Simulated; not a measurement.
**Cs2Ir3: a trial structure relaxed**

The task: take a trial cell of Cs2Ir3 to zero force and stress.

Program: an electronic-structure code. Level of theory: DFT PBE, scalar-relativistic, plane waves, PAW. These are calculated values, not measurements.

2 further runs of the same task are left out: 1 that didn't finish, 1 set aside as unsound or not needed.

### Step 1. The starting structure

Symmetry: P6/mmm, No. 191, hexagonal system. Conventional cell: a = 4.790 Å, b = 4.790 Å, c = 8.819 Å, α = 90.00°, β = 90.00°, γ = 120.00°. Cs (site symmetry 6mm) is surrounded by 1 Ir at 2.35 Å. Around Ir (site symmetry -6m2) lie 6 Ir at 2.77 Å. Ir (site symmetry 6/mmm) has 2 Cs at 2.35 Å as nearest neighbours.

Structure file:

```xyz
5
Lattice="4.7900 0.0000 0.0000 -2.3950 4.1482 0.0000 0.0000 0.0000 8.8191" Properties=species:S:1:pos:R:3 pbc="T T T"
Cs    0.0000    0.0000    2.3488
Cs    0.0000    0.0000    6.4704
Ir    0.0000    2.7655    0.0000
Ir    2.3950    1.3827    0.0000
Ir    0.0000    0.0000    0.0000
```

Recipe of the guess: random cell by space group and Wyckoff sites (P6/mmm, No. 191). Its size is a rough estimate.

### Step 2. The guess as it stands, on a coarse mesh

input.yaml

```yaml
crystal:
  lattice:
    - [4.78996879, 0.0, 0.0]
    - [-2.39498439, 4.14823465, 0.0]
    - [0.0, 0.0, 8.81912481]
  atoms:
    - { symbol: Cs, position: [0.0, 0.0, 0.26632514] }
    - { symbol: Cs, position: [0.0, 0.0, 0.73367486] }
    - { symbol: Ir, position: [0.33333333, 0.66666667, 0.0] }
    - { symbol: Ir, position: [0.66666667, 0.33333333, 0.0] }
    - { symbol: Ir, position: [0.0, 0.0, 0.0] }
basis:
  ecutwfc: 420
kpoints:
  mp_grid: { grid: [6, 6, 2] }
hamiltonian:
  xc: pbe
scf:
  occupations: { method: gaussian, width: 0.1 }
  lower_state_search: "off"
output:
  forces: true
  stress: true
  eigenvalues: true
```

The run is started by

```
$ dft run input.yaml --threads 1 --pin off --max-ram 2560MiB --backend cpu --events-out ev --progress --plain --runs-dir out
```

What it wrote (excerpt; [...] marks lines left out):

```text
Warning: RAYON_NUM_THREADS=1 ignored (pool sized by the plan → 1); use --threads N
[...]
Pseudopotentials: kind: paw
Pseudopotential: Cs, paw, valence charge 9, recommended cutoff 420 eV (normal), Cs.paw
Pseudopotential: Ir, paw, valence charge 17, recommended cutoff 420 eV (normal), Ir.paw
Functional definition: PBE
[...]
Crystal: 5 atoms, lattice volume = 175.235 Å³
Basis set: ecut = 420 eV, 3401 PW (Γ), exchange–correlation on 72×72×120 points (8 copies of the dense FFT grid, shifted against one another)
Bands: 42, of which v1, the nominal top of the filled ones, is band 35 counted from 1 (34 counted from 0)
Symmetry: 24 space group operations
Space group: P6/mmm (ITA 191), of the structure as read, at distance tolerance 5.6e-5 Å
k-points: 14 of 72
[...]
SCF iter   1: F=—  HF=-47142.076433 eV  |F-HF|=—  |Δ(HF+E_count)|=         —  Δρ=1.57e-2  dr2=5.72e-1  ethr=1.77e-3  ⟨swp⟩=6.9  Hψ=2432  notcnv=0
[...]
SCF iter   7: F=-47141.988264 eV  HF=-47141.988264 eV  |F-HF|=1.43e-8  |Δ(HF+E_count)|=   1.09e-6  Δρ=7.19e-6  dr2=9.50e-8  ethr=1.45e-10  ⟨swp⟩=12.6  Hψ=2726  notcnv=0
[...]
SCF converged after 7 iterations
Free energy (F): -47141.988264 eV
[...]
E sigma→0 (E₀):  -47141.962072 eV
Entropy (-TS):   -0.052384 eV (-10.477 meV/atom)
Fermi energy:    8.988823 eV
[...]
--- Forces (eV/Å), atoms counted from 1 ---
  atom   1  Cs    -0.00000000     0.00000000     5.24704184
  atom   2  Cs     0.00000000     0.00000000    -5.24704184
  atom   3  Ir    -0.00000000    -0.00000000    -0.00000000
  atom   4  Ir     0.00000000     0.00000000     0.00000000
  atom   5  Ir    -0.00000000     0.00000000    -0.00000000
[...]
--- Stress (GPa, compression-positive) ---
       -7.015738      -0.000000      -0.000000
       -0.000000      -7.015738       0.000000
       -0.000000       0.000000      21.851101
  P = ⅓ Tr σ = 2.6065 GPa (26.065 kbar)
--- Band table (eV; the first three rows and the last of 14) ---
[...]
```

Run time: 9.6 s. Hardware: 1 thread of Intel Xeon at 2.70GHz, shared host; peak memory 0.47 GiB.

From the probe: pressure 2.6 GPa, largest force 5.25 eV/Å, gap on this mesh none (metal). A cheap, loose relaxation comes first.

### Step 3. Coarse relaxation

Changes to input.yaml since step 2:

```diff
@@ -24 +24,6 @@
   eigenvalues: true
+relax:
+  adjacent_minimum: "off"
+  f_tol: 0.04
+  max_steps: 70
+  cell: { stress_tol: 0.4 }
```

The run is started by

```
$ dft run input.yaml --threads 1 --pin off --max-ram 2560MiB --backend cpu --events-out ev --progress --plain --runs-dir out
```

What it wrote:

```text
Warning: RAYON_NUM_THREADS=1 ignored (pool sized by the plan → 1); use --threads N
Engine: dft, x86_64-unknown-linux-gnu
[... 4 set-up lines as earlier in the session ...]
  parameter kappa = 0.804
  parameter beta = 0.06672455060314922
  exchange = pbe_x(kappa = kappa, mu = beta*pi^2/3)
  correlation = pbe_c(beta = beta)
Crystal: 5 atoms, lattice volume = 175.235 Å³
Basis set: ecut = 420 eV, 3401 PW (Γ), exchange–correlation on 72×72×120 points (8 copies of the dense FFT grid, shifted against one another)
Bands: 42, of which v1, the nominal top of the filled ones, is band 35 counted from 1 (34 counted from 0)
[... 2 set-up lines as earlier in the session ...]
k-points: 14 of 72
Non-local potential: Cs, projectors of the file, l = 0: 3, l = 1: 2, l = 2: 2, l = 3: 2
Non-local potential: Ir, projectors of the file, l = 0: 3, l = 1: 2, l = 2: 2, l = 3: 1
PAW form: soft (Blöchl's): semilocal exchange-correlation on the pseudo side does not see the compensation charge
PAW one-centre angular grid: Cs, 194 points (default); XC on 64 Gauss nodes
PAW one-centre angular grid: Ir, 590 points (default); XC on 64 Gauss nodes
Initial density: superposition of atomic densities (neutral atoms: chi_scale 0, normalization atom), corrected by the library's trained network
Initial wavefunctions: pseudopotential atomic-orbital guess
Functional: x = pbe(κ = 0.804, μ = 0.2195149727645171), c = pbe(β = 0.06672455060314922)
SCF iter   1: F=—  HF=-47142.076433 eV  |F-HF|=—  |Δ(HF+E_count)|=         —  Δρ=1.57e-2  dr2=5.72e-1  ethr=1.77e-3  ⟨swp⟩=6.9  Hψ=2432  notcnv=0
preconditioner: auto → LDOS  [metal: Δε(μ)=0.063 eV  Ē_g=6.793 eV  σ=0.100 eV  W_gap=0.33  n_scr=36 (ndim 8)  ℏωp=18.0 eV  f_vac=0.256  D(μ)=8.64/eV (n_scr^D=80)  β→1.0]
SCF iter   2: F=—  HF=-47142.019773 eV  |F-HF|=—  |Δ(HF+E_count)|=   5.67e-2  Δρ=8.05e-3  dr2=2.02e-1  ethr=8.29e-4  ⟨swp⟩=2.8  Hψ=1249  notcnv=0  defer=21
SCF iter   3: F=—  HF=-47141.987992 eV  |F-HF|=—  |Δ(HF+E_count)|=   3.18e-2  Δρ=8.07e-4  dr2=2.34e-3  ethr=2.93e-4  ⟨swp⟩=2.3  Hψ=850  notcnv=0  defer=21
SCF iter   4: F=—  HF=-47141.988474 eV  |F-HF|=—  |Δ(HF+E_count)|=   4.81e-4  Δρ=4.06e-4  dr2=6.95e-4  ethr=3.39e-6  ⟨swp⟩=2.0  Hψ=901  notcnv=0  defer=21
SCF iter   5: F=—  HF=-47141.988382 eV  |F-HF|=—  |Δ(HF+E_count)|=   9.14e-5  Δρ=1.25e-4  dr2=2.59e-5  ethr=1.01e-6  ⟨swp⟩=2.0  Hψ=824  notcnv=0  defer=21
SCF iter   6: F=—  HF=-47141.988263 eV  |F-HF|=—  |Δ(HF+E_count)|=   1.19e-4  Δρ=2.01e-5  dr2=8.50e-7  ethr=3.75e-8  ⟨swp⟩=2.1  Hψ=907  notcnv=0  defer=21
SCF iter   7: F=-47141.988264 eV  HF=-47141.988264 eV  |F-HF|=1.41e-8  |Δ(HF+E_count)|=   1.09e-6  Δρ=7.20e-6  dr2=9.53e-8  ethr=1.45e-10  ⟨swp⟩=12.7  Hψ=2733  notcnv=0
SCF 1 converged in 7 iterations: F = -47141.988264 eV  dr2 = 9.53e-8
relax step   1: F+E_penalty+E_count = -47141.98826401 eV  Δ(F+E_penalty+E_count) = +0.000e0 eV  max|allowed force component| = 5.247e0 eV/Å  Δτ_max = 0.0000 Å  P = +2.607 GPa  Ω = 175.235 Å³  (7 SCF iters, dr2 threshold 1.00e-7 eV, accepted)
Crystal: 5 atoms, lattice volume = 173.865 Å³
Basis set: ecut = 420 eV, 3385 PW (Γ), exchange–correlation on 72×72×120 points (8 copies of the dense FFT grid, shifted against one another)
Initial density: handed on by an earlier stage of this run
Initial wavefunctions: those handed on with the density
SCF iter   1: F=—  HF=-47144.529754 eV  |F-HF|=—  |Δ(HF+E_count)|=         —  Δρ=2.24e-2  dr2=3.23e0  ethr=3.10e-3  ⟨swp⟩=6.1  Hψ=2437  notcnv=0
preconditioner: auto → LDOS  [metal: Δε(μ)=0.029 eV  Ē_g=6.333 eV  σ=0.100 eV  W_gap=0.16  n_scr=36 (ndim 8)  ℏωp=18.0 eV  f_vac=0.232  D(μ)=7.64/eV (n_scr^D=68)  β→1.0]
SCF iter   2: F=—  HF=-47144.174017 eV  |F-HF|=—  |Δ(HF+E_count)|=   3.56e-1  Δρ=9.74e-3  dr2=3.78e-1  ethr=3.10e-3  ⟨swp⟩=2.1  Hψ=793  notcnv=0  defer=21
SCF iter   3: F=—  HF=-47144.126751 eV  |F-HF|=—  |Δ(HF+E_count)|=   4.73e-2  Δρ=5.75e-3  dr2=7.67e-2  ethr=5.47e-4  ⟨swp⟩=2.7  Hψ=956  notcnv=0  defer=20
SCF iter   4: F=—  HF=-47144.118378 eV  |F-HF|=—  |Δ(HF+E_count)|=   8.37e-3  Δρ=2.08e-3  dr2=1.08e-2  ethr=1.11e-4  ⟨swp⟩=2.8  Hψ=1113  notcnv=0  defer=20
SCF iter   5: F=—  HF=-47144.117512 eV  |F-HF|=—  |Δ(HF+E_count)|=   8.65e-4  Δρ=8.42e-4  dr2=2.17e-3  ethr=1.56e-5  ⟨swp⟩=2.5  Hψ=899  notcnv=0  defer=20
SCF iter   6: F=—  HF=-47144.117401 eV  |F-HF|=—  |Δ(HF+E_count)|=   1.12e-4  Δρ=2.07e-4  dr2=1.52e-4  ethr=3.15e-6  ⟨swp⟩=1.8  Hψ=588  notcnv=0  defer=20
SCF iter   7: F=—  HF=-47144.117260 eV  |F-HF|=—  |Δ(HF+E_count)|=   1.41e-4  Δρ=4.98e-5  dr2=4.22e-6  ethr=2.20e-7  ⟨swp⟩=2.4  Hψ=818  notcnv=0  defer=21
SCF iter   8: F=-47144.117260 eV  HF=-47144.117260 eV  |F-HF|=1.22e-7  |Δ(HF+E_count)|=   1.99e-7  Δρ=1.52e-5  dr2=2.72e-7  ethr=7.25e-10  ⟨swp⟩=11.0  Hψ=2768  notcnv=0
SCF 2 converged in 8 iterations: F = -47144.117260 eV  dr2 = 2.72e-7
relax step   2: F+E_penalty+E_count = -47144.11725979 eV  Δ(F+E_penalty+E_count) = -2.129e0 eV  max|allowed force component| = 2.384e0 eV/Å  Δτ_max = 0.1949 Å  P = -0.037 GPa  Ω = 173.865 Å³  energy of the carried Pulay correction = +1.703e-4 eV  (8 SCF iters, dr2 threshold 5.00e-7 eV, accepted)
Crystal: 5 atoms, lattice volume = 169.311 Å³
Basis set: ecut = 420 eV, 3349 PW (Γ), exchange–correlation on 72×72×120 points (8 copies of the dense FFT grid, shifted against one another)
SCF iter   1: F=—  HF=-47145.675979 eV  |F-HF|=—  |Δ(HF+E_count)|=         —  Δρ=2.29e-2  dr2=6.29e0  ethr=3.10e-3  ⟨swp⟩=6.7  Hψ=2315  notcnv=0
preconditioner: auto → LDOS  [metal: Δε(μ)=0.117 eV  Ē_g=6.458 eV  σ=0.100 eV  W_gap=0.49  n_scr=36 (ndim 8)  ℏωp=18.3 eV  f_vac=0.213  D(μ)=8.18/eV (n_scr^D=68)  β→1.0]
SCF iter   2: F=—  HF=-47145.332905 eV  |F-HF|=—  |Δ(HF+E_count)|=   3.43e-1  Δρ=7.77e-3  dr2=9.12e-2  ethr=3.10e-3  ⟨swp⟩=2.2  Hψ=783  notcnv=0  defer=20
SCF iter   3: F=—  HF=-47145.325468 eV  |F-HF|=—  |Δ(HF+E_count)|=   7.44e-3  Δρ=4.00e-3  dr2=8.02e-2  ethr=1.32e-4  ⟨swp⟩=2.0  Hψ=1141  notcnv=0  defer=22
SCF iter   4: F=—  HF=-47145.315148 eV  |F-HF|=—  |Δ(HF+E_count)|=   1.03e-2  Δρ=1.21e-3  dr2=1.93e-2  ethr=1.16e-4  ⟨swp⟩=2.1  Hψ=750  notcnv=0  defer=22
SCF iter   5: F=—  HF=-47145.316648 eV  |F-HF|=—  |Δ(HF+E_count)|=   1.50e-3  Δρ=6.93e-4  dr2=1.03e-2  ethr=2.80e-5  ⟨swp⟩=2.0  Hψ=648  notcnv=0  defer=22
SCF iter   6: F=—  HF=-47145.317057 eV  |F-HF|=—  |Δ(HF+E_count)|=   4.09e-4  Δρ=3.48e-4  dr2=6.47e-4  ethr=1.50e-5  ⟨swp⟩=2.0  Hψ=856  notcnv=0  defer=22
SCF iter   7: F=—  HF=-47145.317127 eV  |F-HF|=—  |Δ(HF+E_count)|=   7.06e-5  Δρ=8.99e-5  dr2=1.06e-5  ethr=9.38e-7  ⟨swp⟩=2.0  Hψ=761  notcnv=0  defer=21
SCF iter   8: F=—  HF=-47145.317033 eV  |F-HF|=—  |Δ(HF+E_count)|=   9.42e-5  Δρ=2.69e-5  dr2=2.38e-6  ethr=1.54e-8  ⟨swp⟩=2.4  Hψ=962  notcnv=0  defer=21
SCF iter   9: F=-47145.317034 eV  HF=-47145.317034 eV  |F-HF|=4.68e-8  |Δ(HF+E_count)|=   1.13e-6  Δρ=4.65e-6  dr2=1.16e-7  ethr=7.25e-10  ⟨swp⟩=8.8  Hψ=2895  notcnv=0
SCF 3 converged in 9 iterations: F = -47145.317034 eV  dr2 = 1.16e-7
relax step   3: F+E_penalty+E_count = -47145.31703408 eV  Δ(F+E_penalty+E_count) = -1.200e0 eV  max|allowed force component| = 6.216e-1 eV/Å  Δτ_max = 0.0988 Å  P = +1.787 GPa  Ω = 169.311 Å³  energy of the carried Pulay correction = +7.458e-4 eV  (9 SCF iters, dr2 threshold 5.00e-7 eV, accepted)
[... from here on, the SCF cycles and remarks between the steps are left out ...]
relax step   4: F+E_penalty+E_count = -47145.56645479 eV  Δ(F+E_penalty+E_count) = -2.494e-1 eV  max|allowed force component| = 2.876e-1 eV/Å  Δτ_max = 0.0171 Å  P = +1.171 GPa  Ω = 174.994 Å³  energy of the carried Pulay correction = +2.984e-5 eV  (8 SCF iters, dr2 threshold 5.00e-7 eV, accepted)
relax step   5: F+E_penalty+E_count = -47145.66755417 eV  Δ(F+E_penalty+E_count) = -1.011e-1 eV  max|allowed force component| = 1.006e-2 eV/Å  Δτ_max = 0.0230 Å  P = +0.201 GPa  Ω = 181.768 Å³  energy of the carried Pulay correction = -7.937e-4 eV  (7 SCF iters, dr2 threshold 5.00e-7 eV, accepted)
relax step   6: F+E_penalty+E_count = -47145.67399141 eV  Δ(F+E_penalty+E_count) = -6.437e-3 eV  max|allowed force component| = 2.226e-2 eV/Å  Δτ_max = 0.0267 Å  P = -0.116 GPa  Ω = 184.494 Å³  energy of the carried Pulay correction = -1.116e-3 eV  (6 SCF iters, dr2 threshold 5.00e-7 eV, accepted)
relax step   7: F+E_penalty+E_count = -47145.73068674 eV  Δ(F+E_penalty+E_count) = -5.670e-2 eV  max|allowed force component| = 2.418e-2 eV/Å  Δτ_max = 0.0000 Å  P = +0.454 GPa  Ω = 184.494 Å³  stress off target by 1.39e0 GPa  SCF on the basis re-selected at this cell (its energy is not comparable with the rows above)  (8 SCF iters)
relax step   8: F+E_penalty+E_count = -47145.76955125 eV  Δ(F+E_penalty+E_count) = -3.886e-2 eV  max|allowed force component| = 1.851e-2 eV/Å  Δτ_max = 0.0554 Å  P = +0.353 GPa  Ω = 189.384 Å³  energy of the carried Pulay correction = -4.972e-4 eV  (7 SCF iters, dr2 threshold 5.00e-7 eV, accepted)
relax step   9: F+E_penalty+E_count = -47145.80179074 eV  Δ(F+E_penalty+E_count) = -3.224e-2 eV  max|allowed force component| = 1.843e-2 eV/Å  Δτ_max = 0.0926 Å  P = +0.176 GPa  Ω = 197.171 Å³  energy of the carried Pulay correction = -1.735e-3 eV  (8 SCF iters, dr2 threshold 5.00e-7 eV, accepted)
relax step  10: F+E_penalty+E_count = -47145.80778082 eV  Δ(F+E_penalty+E_count) = -5.990e-3 eV  max|allowed force component| = 1.523e-2 eV/Å  Δτ_max = 0.0518 Å  P = +0.007 GPa  Ω = 202.473 Å³  energy of the carried Pulay correction = -2.941e-3 eV  (9 SCF iters, dr2 threshold 5.00e-7 eV, accepted)
Basis set: ecut = 420 eV, 3993 PW (Γ), exchange–correlation on 64×64×160 points (8 copies of the dense FFT grid, shifted against one another)
iter 1 solved again at ethr=1.12e-6 eV; its pass at ethr=3.10e-3 eV (dr2=7.76e-4 eV) is discarded
SCF iter   1: F=—  HF=-47145.807133 eV  |F-HF|=—  |Δ(HF+E_count)|=         —  Δρ=4.23e-4  dr2=9.81e-5  ethr=1.12e-6  ⟨swp⟩=3.0  Hψ=3723  notcnv=0
preconditioner: auto → LDOS  [insulator: Δε(μ)=0.154 eV  Ē_g=6.548 eV  σ=0.100 eV  W_gap=0.55  n_scr=38 (ndim 8)  ℏωp=16.7 eV  f_vac=0.291  D(μ)=2.60/eV (n_scr^D=4)  ε∞_Penn≈7.5  β→1.0]
SCF iter   2: F=—  HF=-47145.813120 eV  |F-HF|=—  |Δ(HF+E_count)|=   5.99e-3  Δρ=1.09e-4  dr2=1.28e-4  ethr=1.42e-7  ⟨swp⟩=2.0  Hψ=860  notcnv=0
SCF iter   3: F=—  HF=-47145.813106 eV  |F-HF|=—  |Δ(HF+E_count)|=   1.46e-5  Δρ=1.74e-5  dr2=5.57e-6  ethr=1.42e-7  ⟨swp⟩=2.0  Hψ=649  notcnv=0
SCF iter   4: F=—  HF=-47145.813328 eV  |F-HF|=—  |Δ(HF+E_count)|=   2.22e-4  Δρ=2.45e-5  dr2=3.40e-6  ethr=8.07e-9  ⟨swp⟩=2.0  Hψ=857  notcnv=0
SCF iter   5: F=—  HF=-47145.813328 eV  |F-HF|=—  |Δ(HF+E_count)|=   2.51e-7  Δρ=2.68e-6  dr2=1.48e-7  ethr=4.93e-9  ⟨swp⟩=2.0  Hψ=720  notcnv=0
SCF iter   6: F=—  HF=-47145.813328 eV  |F-HF|=—  |Δ(HF+E_count)|=   6.75e-9  Δρ=7.23e-7  dr2=6.07e-9  ethr=2.15e-10  ⟨swp⟩=1.4  Hψ=613  notcnv=0
SCF iter   7: F=-47145.813328 eV  HF=-47145.813328 eV  |F-HF|=3.64e-10  |Δ(HF+E_count)|=  6.91e-10  Δρ=3.54e-7  dr2=6.89e-10  ethr=4.64e-12  ⟨swp⟩=4.6  Hψ=1976  notcnv=0
SCF 11 converged in 7 iterations: F = -47145.813328 eV  dr2 = 6.89e-10
relax step  11: F+E_penalty+E_count = -47145.81332775 eV  Δ(F+E_penalty+E_count) = -5.547e-3 eV  max|allowed force component| = 1.478e-2 eV/Å  Δτ_max = 0.0000 Å  P = +0.039 GPa  Ω = 202.473 Å³  stress off target by 8.75e-2 GPa  SCF on the basis re-selected at this cell (its energy is not comparable with the rows above)  (7 SCF iters)
basis re-selected at this cell: Δ(F+E_penalty+E_count) = -5.547e-3 eV, ΔP = +0.032 GPa vs the last step (what re-selecting the basis moved, of the pressure what is left beyond the Pulay correction that the steps carried, after the strain that the cell walked since its last selection, with what the two solves' SCF thresholds leave and, on support functions, any second-order correction that the steps lacked; it is no measure of the basis error at this ecutwfc). The dense FFT grid was sized anew with the basis: this SCF ran on 32×32×80 points, the steps before it on 32×32×72, so part of this shift can come from that change (see relax.cell in the input reference). This SCF's stress stands 8.75e-2 GPa from its target on what of the cell is left free (relax.cell.stress_tol is 4.00e-1 GPa) and its largest allowed force component is 1.48e-2 eV/Å (relax.f_tol is 4.00e-2 eV/Å): within both
SCF converged after 7 iterations
Free energy (F): -47145.813328 eV
Harris-Foulkes:  -47145.813328 eV  (|F-HF|=3.64e-10)
Internal energy: -47145.800379 eV  (E = F + TS)
E sigma→0 (E₀):  -47145.806853 eV
Entropy (-TS):   -0.012949 eV (-2.590 meV/atom)
Fermi energy:    7.976973 eV
--- Per-component energies (eV) ---
  E_band       = -1170.383566
  E_kinetic    = 2148.254128
  E_local      = -20370.805104  (includes V_loc(G=0)·N_el)
  E_nonlocal   = 283.543351
  E_hartree    = 9327.866522
  E_xc         = -1148.868863
  E_vxc        = -1148.188656  (∫ρ·V_xc dr)
  E_paw        = -37804.752417  (= ΣΔE_a)
  E_vpaw       = -738.923682  (= ΣTr[D̂ρ^β])
  E_aug_tail   = 0.000195  (compensation charges beyond the density's cutoff)
  E_ewald      = 418.961809
  E_smearing   = -0.012949  (= −TS)
  E_closure    = 0.000000  (closes the sum)
  Σ components = -47145.813328   (vs F -47145.813328, Δ=0.00e0)
--- Forces (eV/Å), atoms counted from 1 ---
  atom   1  Cs     0.00000000    -0.00000000    -0.01477820
  atom   2  Cs    -0.00000000     0.00000000     0.01477820
  atom   3  Ir    -0.00000000    -0.00000000    -0.00000000
  atom   4  Ir     0.00000000     0.00000000     0.00000000
  atom   5  Ir     0.00000000     0.00000000     0.00000000
  max |Σ_I F_I| component: 1.16e-18 eV/Å
--- Stress (GPa, compression-positive) ---
        0.014186       0.000000       0.000000
        0.000000       0.014186       0.000000
        0.000000       0.000000       0.087512
  P = ⅓ Tr σ = 0.0386 GPa (0.386 kbar)
--- Band table (eV; the first three rows and the last of 14) ---
  k-point 0: bands = ["-83.9396", "-83.8550", "-83.8425", "-41.1589", "-41.1589", "-41.1528", "-41.1528", "-40.5205", "-40.5039", "-40.5039", "-40.3816", "-40.3615", "-15.0284", "-15.0220", "-2.1545", "-1.8593", "-1.6474", "-1.6474", "-1.6446", "-1.6446", "-0.0646", "4.8608", "4.8608", "4.8673", "4.8673", "4.9640", "5.0300", "5.0300", "5.1500", "5.1500", "5.2548", "5.2548", "6.9699", "7.3165", "7.4615", "7.4683", "8.8405", "8.8405", "9.7349", "9.9347", "11.5653", "11.5653"]
  k-point 1: bands = ["-83.9396", "-83.8550", "-83.8425", "-41.1589", "-41.1589", "-41.1528", "-41.1528", "-40.5205", "-40.5040", "-40.5040", "-40.3815", "-40.3615", "-15.0265", "-15.0238", "-2.1013", "-1.9230", "-1.6508", "-1.6508", "-1.6412", "-1.6412", "-0.0550", "4.8610", "4.8610", "4.8673", "4.8673", "5.0296", "5.0296", "5.0487", "5.1499", "5.1499", "5.2548", "5.2548", "6.6581", "7.0294", "7.4615", "8.6673", "8.8282", "8.8404", "8.8404", "9.8397", "11.6665", "11.6665"]
  k-point 2: bands = ["-83.9327", "-83.8586", "-83.8459", "-41.2981", "-41.2582", "-40.9916", "-40.9707", "-40.5887", "-40.5247", "-40.5093", "-40.3872", "-40.3672", "-15.0154", "-15.0092", "-2.0966", "-1.8352", "-1.8117", "-1.8082", "-1.6834", "-1.6797", "0.3676", "3.3331", "3.9497", "4.3483", "4.4834", "4.9717", "5.1446", "5.3293", "5.6184", "6.0063", "6.1123", "6.3113", "6.9145", "6.9728", "7.3290", "7.7198", "8.7240", "8.7340", "10.2684", "10.4941", "11.0519", "11.1413"]
  k-point 13: bands = ["-83.8850", "-83.8850", "-83.8674", "-41.2083", "-41.2038", "-41.2038", "-40.6760", "-40.6704", "-40.6704", "-40.4438", "-40.4102", "-40.4102", "-14.9679", "-14.9655", "-2.0774", "-2.0774", "-2.0677", "-2.0677", "-1.8815", "-1.7983", "1.8429", "1.8429", "1.8771", "4.3133", "4.3133", "4.5037", "6.2218", "6.2218", "6.4797", "6.6047", "6.6554", "6.6554", "8.0185", "8.0185", "8.0906", "8.8703", "8.8703", "8.8739", "9.5148", "9.5148", "10.3504", "10.7550"]
--- Relaxed structure (9 steps of the walk, 9 accepted, 2 SCFs on fresh bases) ---
  F+E_penalty+E_count = -47145.81332775 eV   max|allowed force component| = 1.478e-2 eV/Å   (the final SCF, on the basis selected at the relaxed cell)
  cell:  # Å, volume = 202.4727 Å³
    - [4.504929389906605, -2.714967707007499e-9, -1.538636804675915e-33]
    - [-2.252464692602071, 3.901383295271736, 1.5307461498710036e-33]
    - [-3.84462944064958e-33, 1.618791343431402e-33, 11.520198503577705]
  atoms:
    - { symbol: Cs, position: [-1.1919264550880815e-33, -1.3289924336153622e-34, 0.26939743708098857] }
    - { symbol: Cs, position: [-1.5063301760372287e-33, -2.456794336387298e-35, 0.7306025629190115] }
    - { symbol: Ir, position: [0.33333333333333326, 0.6666666666666669, -5.507605161940167e-19] }
    - { symbol: Ir, position: [0.6666666666666665, 0.3333333333333334, -5.507605161940169e-19] }
    - { symbol: Ir, position: [2.661009837701822e-33, 4.410628428427576e-35, -5.507605161940167e-19] }
```

Run time: 2 min. Hardware: 1 thread of Intel Xeon at 2.70GHz, shared host; peak memory 0.51 GiB.

Step by step:

```csv
step,E - E(step 1) (eV/cell),largest force component (eV/Å),pressure (GPa),volume (Å³)
1,0.0000,5.2470,2.61,175.24
2,-2.1290,2.3836,-0.04,173.86
3,-3.3288,0.6216,1.79,169.31
4,-3.5782,0.2876,1.17,174.99
5,-3.6793,0.0101,0.20,181.77
6,-3.6857,0.0223,-0.12,184.49
7,-3.7424,0.0242,0.45,184.49
8,-3.7813,0.0185,0.35,189.38
9,-3.8135,0.0184,0.18,197.17
10,-3.8195,0.0152,0.01,202.47
11,-3.8251,0.0148,0.04,202.47
```

Step 1 is the start. Steps 7, 11 each repeat the geometry before them on a plane-wave basis chosen anew, so the energy can jump there without any move.

|  | before | after | change |
| --- | --- | --- | --- |
| a (Å) | 4.790 | 4.505 | -6.0 % |
| b (Å) | 4.790 | 4.505 | -6.0 % |
| c (Å) | 8.819 | 11.520 | +30.6 % |
| volume (Å³/atom) | 35.05 | 40.49 | +15.5 % |
| shortest distance (Å) | 2.349 | 2.601 | +10.7 % |
| space group (0.01 Å) | P6/mmm | P6/mmm | same |

The run keeps the 24 symmetry operations of the start, so it could not have lowered the symmetry.

[end of part 1 of 2]
